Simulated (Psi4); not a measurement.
# BaF (SMILES [F][Ba]) at USCAN/def2-SVP (core potential, ints tolerance 1e-08, sweep point 4)

What is the vertical electron affinity of BaF at USCAN/def2-SVP (core potential, ints tolerance 1e-08, sweep point 4)? 

The calculation is run with Psi4 1.11.

4 further runs of the same task are left out: 4 set aside as unsound or not needed.

**1. Starting point**

The species is BaF (2 atoms), meant as a doublet with charge 0. As SMILES, `[F][Ba]`. The coordinates come from a PBE0-D4/def2-TZVP relaxation.

Bond lengths: F1–Ba2 2.149 Å.

**2. The energy at USCAN/def2-SVP (core potential, ints tolerance 1e-08, sweep point 4)**

Input file calc.in:

```
memory 1600 mb

molecule {
  0 2
  F      0.00000000     0.00000000    -0.15909604
  Ba     0.00000000     0.00000000     3.90135848
  units au
  symmetry c1
}

set {
  basis                def2-SVP
  reference            uks
  puream               true
  scf_type             direct
  dft_radial_points    99
  dft_spherical_points 590
  ints_tolerance       1e-08
  maxiter              100
}

E = energy("scan")
```

Launch:

```
$ psi4 calc.in calc.out -n 1
```

calc.out:

```text
[...]
    !!!  WARNING: ECP capability is in beta. Please check occupations closely.  !!!
[...]
  Running in c1 symmetry.
[...]
  Nuclear repulsion =   22.165006295896152
[...]
  Multiplicity = 2
[...]
  Nalpha       = 10
  Nbeta        = 9
[...]
    Number of basis functions: 44
[...]
   @DF-UKS iter   1:  -125.12777442430799   -1.77400e-01   1.34086e-02 ADIIS/DIIS
[...]
   @UKS iter  11:  -125.26814054180372   -3.90982e-09   3.34121e-07 DIIS
[...]
   @S^2 Observed:                7.507467739E-01
[...]
    Orbital Energies [Eh]
    ---------------------
    Alpha Occupied:
       1A    -24.394993     2A     -1.277907     3A     -1.003820
       4A     -0.700125     5A     -0.700125     6A     -0.678841
       7A     -0.292128     8A     -0.292128     9A     -0.285642
      10A     -0.111570
    Alpha Virtual:
      11A     -0.052795    12A     -0.052764    13A     -0.047359
      14A     -0.047359    15A     -0.035740    16A      0.005364
      17A      0.005364    18A      0.038037    19A      0.079053
      20A      0.086322    21A      0.086387    22A      0.098130
      23A      0.098130    24A      0.132975    25A      0.260777
[...]
  @UKS Final Energy:  -125.26814054180372
   => Energetics <=
    Nuclear Repulsion Energy =             22.1650062958961520
    One-Electron Energy =                -226.3690209106956388
    Two-Electron Energy =                  93.1033624332127374
    DFT Exchange-Correlation Energy =     -14.1674883602169643
    Empirical Dispersion Energy =           0.0000000000000000
    VV10 Nonlocal Energy =                  0.0000000000000000
    Total Energy =                       -125.2681405418037173
[...]
 Multipole Moments:
 ------------------------------------------------------------------------------------
     Multipole            Electronic (a.u.)      Nuclear  (a.u.)        Total (a.u.)
 ------------------------------------------------------------------------------------
 L = 1.  Multiply by 2.5417464519 to convert [e a0] to [Debye]
 Dipole X            :          0.0000000            0.0000000            0.0000000
 Dipole Y            :          0.0000000            0.0000000            0.0000000
 Dipole Z            :         28.2958488          -27.2026835            1.0931654
 Magnitude           :                                                    1.0931654
[...]
```

Wall time 13 s (1 thread of Intel Xeon at 2.70GHz, shared host); peak memory 0.54 GiB.

**3. The singlet anion, same level**

Input file input.inp:

```
memory 1600 mb

molecule {
  -1 1
  F      0.00000000     0.00000000    -0.15909604
  Ba     0.00000000     0.00000000     3.90135848
  units bohr
  symmetry c1
}

set {
  basis                def2-SVP
  reference            rks
  puream               true
  scf_type             direct
  dft_radial_points    99
  dft_spherical_points 590
  ints_tolerance       1e-08
  maxiter              60
}

e = energy('scan')
```

Launch:

```
$ psi4 -n 1 input.inp input.out
```

input.out:

```text
[...]
    !!!  WARNING: ECP capability is in beta. Please check occupations closely.  !!!
[...]
  Running in c1 symmetry.
[...]
  Nuclear repulsion =   22.165006295896152
[...]
  Multiplicity = 1
[...]
  Nalpha       = 10
  Nbeta        = 10
[...]
    Number of basis functions: 44
[...]
   @DF-RKS iter   1:  -125.12954887128936   -1.79175e-01   1.34946e-02 ADIIS/DIIS
[...]
   @RKS iter  11:  -125.28979757801844   -6.93683e-09   7.21926e-07 DIIS
[...]
    Orbital Energies [Eh]
    ---------------------
    Doubly Occupied:
       1A    -24.259482     2A     -1.122503     3A     -0.867940
       4A     -0.543826     5A     -0.543826     6A     -0.526344
       7A     -0.157773     8A     -0.157773     9A     -0.149910
      10A      0.028678
[...]
  @RKS Final Energy:  -125.28979757801844
   => Energetics <=
    Nuclear Repulsion Energy =             22.1650062958961520
    One-Electron Energy =                -229.1011217495619974
    Two-Electron Energy =                  95.9060801652757959
    DFT Exchange-Correlation Energy =     -14.2597622896283767
    Empirical Dispersion Energy =           0.0000000000000000
    VV10 Nonlocal Energy =                  0.0000000000000000
    Total Energy =                       -125.2897975780184368
[...]
 Multipole Moments:
 ------------------------------------------------------------------------------------
     Multipole            Electronic (a.u.)      Nuclear  (a.u.)        Total (a.u.)
 ------------------------------------------------------------------------------------
 L = 1.  Multiply by 2.5417464519 to convert [e a0] to [Debye]
 Dipole X            :          0.0000037            0.0000000            0.0000037
 Dipole Y            :          0.0000015            0.0000000            0.0000015
 Dipole Z            :         26.6010473          -27.2026835           -0.6016362
 Magnitude           :                                                    0.6016362
[...]
```

Wall time 9 s (1 thread of Intel Xeon at 2.70GHz, shared host); peak memory 0.54 GiB.

**4. What came out**

Level: USCAN/def2-SVP (core potential, ints tolerance 1e-08, sweep point 4).

| quantity | value |
| --- | --- |
| doublet BaF: total energy | -125.26814 Eh |
| doublet BaF: dipole moment | 2.78 D |
| doublet BaF: HOMO energy (highest over α and β) | -3.04 eV |
| doublet BaF: LUMO energy (lowest over α and β) | -1.88 eV |
| doublet BaF: ⟨S²⟩ | 0.751 |
| singlet anion: total energy | -125.28980 Eh |
| singlet anion: HOMO energy | 0.78 eV |
| singlet anion: LUMO energy | 2.26 eV |
| singlet anion: HOMO–LUMO gap (to an unbound level, set by the basis) | 1.48 eV |
| vertical electron affinity (to the singlet anion) | 0.589 eV |

In words: At fixed nuclei the extra electron is bound by 0.59 eV (56.9 kJ/mol). The basis has no diffuse functions, so the error can be as large as this value. The HOMO (singlet anion) lies at positive energy, 0.78 eV, as semi-local functionals often give for anions; only total energies tell whether the electron is bound.
